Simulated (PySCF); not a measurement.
**Rn²⁺: excitation energies in x2c-TZVPPall plus 1 even-tempered diffuse shell per l**

Wanted: the excitation energy of radon, up a ladder of methods.

Program: PySCF 2.14.0. Level of theory: unrestricted determinants in a Gaussian basis, no spin-orbit coupling in the energies. These are calculated values, not measurements, unless marked.

### Step 1. What is computed

```
Element                                   : radon (Z = 86)
Basis                                     : x2c-TZVPPall with one added diffuse shell each of s, p, d, f type (12s8p7d4f, 99 functions)
Hamiltonian                               : the spin-free X2C one-electron Hamiltonian (Gaussian nucleus)
State 1                                   : Rn²⁺: [Xe] 4f14 5d10 6s2 6p3 7s1, high-spin 5S determinant (an excited configuration)
State 2                                   : Rn²⁺: [Xe] 4f14 5d10 6s2 6p3 7s1, 7s spin antiparallel (an excited configuration)
State 3                                   : Rn²⁺: [Xe] 4f14 5d10 6s1 6p4 6d1, one real determinant (an excited configuration)
Needed too, but not shown                 : Rn²⁺ [Xe] 4f14 5d10 6s2 6p4 (3P)
Methods                                   : CCSD(T)
Core shells frozen in the correlated runs : valence: [Xe] 4f14 5d10 (for Rn²⁺)
```

The outer shells:

Rn2+ [Xe] 4f14 5d10 6s2 6p3 7s1
```
[Xe] core
4f [↑↓][↑↓][↑↓][↑↓][↑↓][↑↓][↑↓]
5d [↑↓][↑↓][↑↓][↑↓][↑↓]
6s [↑↓]
6p [↑ ][↑ ][↑ ]
7s [↑ ]
```

Rn2+ [Xe] 4f14 5d10 6s1 6p4 6d1
```
[Xe] core
4f [↑↓][↑↓][↑↓][↑↓][↑↓][↑↓][↑↓]
5d [↑↓][↑↓][↑↓][↑↓][↑↓]
6s [↑ ]
6p [↑↓][↑ ][↑ ]
6d [↑ ][  ][  ][  ][  ]
```

The runs were made by one driver on top of PySCF. The scripts below give each run's settings (the driver also hands on starting orbitals that pick excited configurations), and the logs come from the driver's own runs. The driver starts from symmetry-adapted Hartree-Fock orbitals, holds the occupation by maximum overlap and uses a logarithmic radial grid for functionals, so a plain start would take other cycles.

The integrals over 99 functions and the set-up took 20 s of CPU time.

### Step 2. Rn²⁺ [Xe] 4f14 5d10 6s2 6p3 7s1: CCSD(T) (valence)

CCSD(T) (valence):

Contents of input.py:

```python
from pyscf import gto, scf, dft, mp, cc
import basis_set_exchange as bse
mol = gto.M(atom="Rn 0 0 0", charge=2, spin=4, symmetry="D2h",
            basis=gto.basis.parse(bse.get_basis("x2c-TZVPPall", elements=["Rn"], fmt="nwchem", augment_diffuse=1)),
            nucmod="G")
mf = scf.UHF(mol).sfx2c1e()
mf.irrep_nelec = {'Ag': (13, 12), 'B1g': (3, 3), 'B2g': (3, 3), 'B3g': (3, 3), 'Au': (1, 1), 'B1u': (7, 6), 'B2u': (7, 6), 'B3u': (7, 6)}
mf.kernel()
mycc = cc.CCSD(mf, frozen=39).run()
mycc.ccsd_t()
```

The program printed:

```text
CC2 = 0
CCSD nocc = (np.int64(5), np.int64(1)), nmo = (60, 60)
frozen orbitals [[0, 1, 2, 3, 4, 5, 6, 7, 8, 9, 10, 11, 12, 13, 14, 15, 16, 17, 18, 19, 20, 21, 22, 23, 24, 25, 26, 27, 28, 29, 30, 31, 32, 33, 34, 35, 36, 37, 38], [0, 1, 2, 3, 4, 5, 6, 7, 8, 9, 10, 11, 12, 13, 14, 15, 16, 17, 18, 19, 20, 21, 22, 23, 24, 25, 26, 27, 28, 29, 30, 31, 32, 33, 34, 35, 36, 37, 38]]
max_cycle = 100
direct = 0
conv_tol = 1e-08
conv_tol_normt = 1e-06
diis_space = 8
diis_start_cycle = 0
Init t2, MP2 energy = -0.0701543478353721
Init E_corr(UCCSD) = -0.070154347837552
cycle = 1  E_corr(UCCSD) = -0.0786294796212432  dE = -0.00847513178  norm(t1,t2) = 0.0274234
cycle = 2  E_corr(UCCSD) = -0.0800391735931062  dE = -0.00140969397  norm(t1,t2) = 0.00652959
cycle = 3  E_corr(UCCSD) = -0.0804591534995388  dE = -0.000419979906  norm(t1,t2) = 0.00191949
cycle = 4  E_corr(UCCSD) = -0.0804479151536628  dE = 1.12383459e-05  norm(t1,t2) = 0.00016945
cycle = 5  E_corr(UCCSD) = -0.0804479163752717  dE = -1.22160886e-09  norm(t1,t2) = 1.67395e-05
cycle = 6  E_corr(UCCSD) = -0.0804479621846538  dE = -4.58093821e-08  norm(t1,t2) = 2.01873e-06
cycle = 7  E_corr(UCCSD) = -0.080447973813616  dE = -1.16289622e-08  norm(t1,t2) = 3.04718e-07
cycle = 8  E_corr(UCCSD) = -0.0804479724649503  dE = 1.34866572e-09  norm(t1,t2) = 4.59846e-08
UCCSD converged
E(UCCSD) = -23554.59329907794  E_corr = -0.08044797246495031
UCCSD(T) correction = -0.00222234834969069
```

It used 12 s of CPU time after the integrals (shared host).

CCSD correlation -0.08045 hartree, triples -0.00222; total -23554.595521. T1 = 0.005, largest double amplitude 0.033.

Spin-orbit coupling is strong in this species (close to jj coupling), so the high-spin LS determinant is a model state, not a physical level.

### Step 3. Rn²⁺ [Xe] 4f14 5d10 6s2 6p3 7s1, s spin flipped: CCSD(T) (valence)

CCSD(T) (valence):

Contents of input.py:

```python
from pyscf import gto, scf, dft, mp, cc
import basis_set_exchange as bse
mol = gto.M(atom="Rn 0 0 0", charge=2, spin=2, symmetry="D2h",
            basis=gto.basis.parse(bse.get_basis("x2c-TZVPPall", elements=["Rn"], fmt="nwchem", augment_diffuse=1)),
            nucmod="G")
mf = scf.UHF(mol).sfx2c1e()
mf.irrep_nelec = {'Ag': (12, 13), 'B1g': (3, 3), 'B2g': (3, 3), 'B3g': (3, 3), 'Au': (1, 1), 'B1u': (7, 6), 'B2u': (7, 6), 'B3u': (7, 6)}
mf.kernel()
mycc = cc.CCSD(mf, frozen=39).run()
mycc.ccsd_t()
```

The program printed:

```text
CC2 = 0
CCSD nocc = (np.int64(4), np.int64(2)), nmo = (60, 60)
frozen orbitals [[0, 1, 2, 3, 4, 5, 6, 7, 8, 9, 10, 11, 12, 13, 14, 15, 16, 17, 18, 19, 20, 21, 22, 23, 24, 25, 26, 27, 28, 29, 30, 31, 32, 33, 34, 35, 36, 37, 38], [0, 1, 2, 3, 4, 5, 6, 7, 8, 9, 10, 11, 12, 13, 14, 15, 16, 17, 18, 19, 20, 21, 22, 23, 24, 25, 26, 27, 28, 29, 30, 31, 32, 33, 34, 35, 36, 37, 38]]
max_cycle = 100
direct = 0
conv_tol = 1e-08
conv_tol_normt = 1e-06
diis_space = 8
diis_start_cycle = 0
Init t2, MP2 energy = -0.0724704952630494
Init E_corr(UCCSD) = -0.0724704952701801
cycle = 1  E_corr(UCCSD) = -0.0820687877920371  dE = -0.00959829252  norm(t1,t2) = 0.0419665
cycle = 2  E_corr(UCCSD) = -0.0842592733374922  dE = -0.00219048555  norm(t1,t2) = 0.0240358
cycle = 3  E_corr(UCCSD) = -0.0863121316349047  dE = -0.0020528583  norm(t1,t2) = 0.0192275
cycle = 4  E_corr(UCCSD) = -0.0868809170204549  dE = -0.000568785386  norm(t1,t2) = 0.0135104
cycle = 5  E_corr(UCCSD) = -0.0876101487978279  dE = -0.000729231777  norm(t1,t2) = 0.0100995
cycle = 6  E_corr(UCCSD) = -0.0885838027094526  dE = -0.000973653912  norm(t1,t2) = 0.0073731
cycle = 7  E_corr(UCCSD) = -0.0887698019514348  dE = -0.000185999242  norm(t1,t2) = 0.00166862
cycle = 8  E_corr(UCCSD) = -0.0887686853956161  dE = 1.11655582e-06  norm(t1,t2) = 0.000348562
cycle = 9  E_corr(UCCSD) = -0.0887742617262715  dE = -5.57633066e-06  norm(t1,t2) = 6.83953e-05
cycle = 10  E_corr(UCCSD) = -0.0887739141423962  dE = 3.47583875e-07  norm(t1,t2) = 9.96819e-06
cycle = 11  E_corr(UCCSD) = -0.0887739379203332  dE = -2.3777937e-08  norm(t1,t2) = 2.70739e-06
cycle = 12  E_corr(UCCSD) = -0.0887739125004129  dE = 2.54199203e-08  norm(t1,t2) = 6.37933e-07
cycle = 13  E_corr(UCCSD) = -0.0887739192445062  dE = -6.74409324e-09  norm(t1,t2) = 1.71546e-07
UCCSD converged
E(UCCSD) = -23554.57540941022  E_corr = -0.08877391924450616
UCCSD(T) correction = -0.0063385264146465
```

It used 15 s of CPU time after the integrals (shared host).

CCSD correlation -0.08877 hartree, triples -0.00634; total -23554.581748. T1 = 0.010, largest double amplitude 0.185.

Spin-orbit coupling is strong in this species (close to jj coupling), so the high-spin LS determinant is a model state, not a physical level. With the s spin flipped the determinant is a mixture of two multiplicities, not a spectroscopic state. A double-excitation amplitude exceeds 0.15, a sign of near-degeneracy.

### Step 4. Rn²⁺ [Xe] 4f14 5d10 6s1 6p4 6d1, at CCSD(T) (valence)

CCSD(T) (valence):

Contents of input.py:

```python
from pyscf import gto, scf, dft, mp, cc
import basis_set_exchange as bse
mol = gto.M(atom="Rn 0 0 0", charge=2, spin=4, symmetry="D2h",
            basis=gto.basis.parse(bse.get_basis("x2c-TZVPPall", elements=["Rn"], fmt="nwchem", augment_diffuse=1)),
            nucmod="G")
mf = scf.UHF(mol).sfx2c1e()
mf.irrep_nelec = {'Ag': (12, 11), 'B1g': (3, 3), 'B2g': (4, 3), 'B3g': (3, 3), 'Au': (1, 1), 'B1u': (7, 6), 'B2u': (7, 7), 'B3u': (7, 6)}
mf.kernel()
mycc = cc.CCSD(mf, frozen=39).run()
mycc.ccsd_t()
```

The program printed:

```text
CC2 = 0
CCSD nocc = (np.int64(5), np.int64(1)), nmo = (60, 60)
frozen orbitals [[0, 1, 2, 3, 4, 5, 6, 7, 8, 9, 10, 11, 12, 13, 14, 15, 16, 17, 18, 19, 20, 21, 22, 23, 24, 25, 26, 27, 28, 29, 30, 31, 32, 33, 34, 35, 36, 37, 38], [0, 1, 2, 3, 4, 5, 6, 7, 8, 9, 10, 11, 12, 13, 14, 15, 16, 17, 18, 19, 20, 21, 22, 23, 24, 25, 26, 27, 28, 29, 30, 31, 32, 33, 34, 35, 36, 37, 38]]
max_cycle = 100
direct = 0
conv_tol = 1e-08
conv_tol_normt = 1e-06
diis_space = 8
diis_start_cycle = 0
Init t2, MP2 energy = -0.0735580571380077
Init E_corr(UCCSD) = -0.0735580571385905
cycle = 1  E_corr(UCCSD) = -0.095698901651362  dE = -0.0221408445  norm(t1,t2) = 0.235366
cycle = 2  E_corr(UCCSD) = -0.113560569946015  dE = -0.0178616683  norm(t1,t2) = 0.408483
cycle = 3  E_corr(UCCSD) = -0.0852066552417842  dE = 0.0283539147  norm(t1,t2) = 0.732083
cycle = 4  E_corr(UCCSD) = -0.107738022129983  dE = -0.0225313669  norm(t1,t2) = 0.0942183
cycle = 5  E_corr(UCCSD) = -0.110064415777674  dE = -0.00232639365  norm(t1,t2) = 0.150152
cycle = 6  E_corr(UCCSD) = -0.111590452980828  dE = -0.0015260372  norm(t1,t2) = 0.0213561
cycle = 7  E_corr(UCCSD) = -0.11166886332485  dE = -7.8410344e-05  norm(t1,t2) = 0.0222185
cycle = 8  E_corr(UCCSD) = -0.113006689826778  dE = -0.0013378265  norm(t1,t2) = 0.0538187
cycle = 9  E_corr(UCCSD) = -0.112649653726638  dE = 0.0003570361  norm(t1,t2) = 0.00745977
cycle = 10  E_corr(UCCSD) = -0.112575109199791  dE = 7.45445268e-05  norm(t1,t2) = 0.0139327
[... 69 lines left out ...]
cycle = 80  E_corr(UCCSD) = -0.113270721949672  dE = 7.75227265e-08  norm(t1,t2) = 0.00147701
cycle = 81  E_corr(UCCSD) = -0.113271065330836  dE = -3.43381164e-07  norm(t1,t2) = 0.00211864
cycle = 82  E_corr(UCCSD) = -0.113274097990203  dE = -3.03265937e-06  norm(t1,t2) = 0.0013605
cycle = 83  E_corr(UCCSD) = -0.113272437966205  dE = 1.660024e-06  norm(t1,t2) = 0.00175546
cycle = 84  E_corr(UCCSD) = -0.113293787815992  dE = -2.13498498e-05  norm(t1,t2) = 0.00255596
cycle = 85  E_corr(UCCSD) = -0.11326142497746  dE = 3.23628385e-05  norm(t1,t2) = 0.00326442
cycle = 86  E_corr(UCCSD) = -0.113258408070191  dE = 3.01690727e-06  norm(t1,t2) = 0.00160092
cycle = 87  E_corr(UCCSD) = -0.113257936173595  dE = 4.71896597e-07  norm(t1,t2) = 0.00270658
cycle = 88  E_corr(UCCSD) = -0.113259969106108  dE = -2.03293251e-06  norm(t1,t2) = 0.00420048
cycle = 89  E_corr(UCCSD) = -0.113260452987305  dE = -4.83881197e-07  norm(t1,t2) = 0.00124013
[... the stored log ends here ...]
```

It used 56 s of CPU time after the integrals (shared host).

This run did not converge, so its energy enters no difference.

### Step 5. The energy differences

Excitation energy: Rn²⁺ [Xe] 4f14 5d10 6s2 6p4 (3P) → Rn²⁺ [Xe] 4f14 5d10 6s2 6p3 7s1 (5S).

```csv
method,value (eV),less CCSD(T) (valence) (eV)
UHF,12.250,-0.275
MP2 (valence),12.416,-0.109
SCS-MP2 (valence),12.650,+0.125
CCSD (valence),12.532,+0.007
CCSD(T) (valence),12.525,+0.000
```

Spin-orbit coupling is strong in these open shells (close to jj coupling). The scalar numbers leave it out, so it can dominate the gap to the real levels.

Excitation energy: Rn²⁺ [Xe] 4f14 5d10 6s2 6p4 (3P) → Rn²⁺ [Xe] 4f14 5d10 6s2 6p3 7s1, s spin flipped.

```csv
method,value (eV)
UHF,12.963
MP2 (valence),13.066
SCS-MP2 (valence),13.114
```

Spin-orbit coupling is strong in these open shells (close to jj coupling). The scalar numbers leave it out, so it can dominate the gap to the real levels. The upper determinant mixes two multiplicities, so it lies between the two terms. The coupled-cluster amplitudes are large for Rn2+, so a single reference is strained.

The differences also use runs on Rn²⁺ [Xe] 4f14 5d10 6s2 6p4 (3P), which are not shown here. The runs at UHF, MP2 (valence) are not shown; their differences are listed all the same.

### Step 6. Results

```
                                                            quantity                                    value
                excitation energy, Rn²⁺ → [Xe] 4f14 5d10 6s2 6p3 7s1  UHF 12.250, CCSD(T) (valence) 12.525 eV
excitation energy, Rn²⁺ → [Xe] 4f14 5d10 6s2 6p3 7s1, s spin flipped      UHF 12.963, MP2 (valence) 13.066 eV
```

Accuracy by level (over 1 difference):

```csv
method,mean absolute miss against CCSD(T) (valence) (eV)
UHF,0.275
MP2 (valence),0.109
SCS-MP2 (valence),0.125
CCSD (valence),0.007
CCSD(T) (valence),0.000
```

What this shows: The coupled-cluster values of one difference are not quoted, since they fail the checks on their single reference; the lower level shown rests on the same reference and is no safer. For the first difference the methods span 0.400 eV, from UHF (12.250) to SCS-MP2 (valence) (12.650). No reference value is at hand in this session. The basis is finite, and no extrapolation was made.
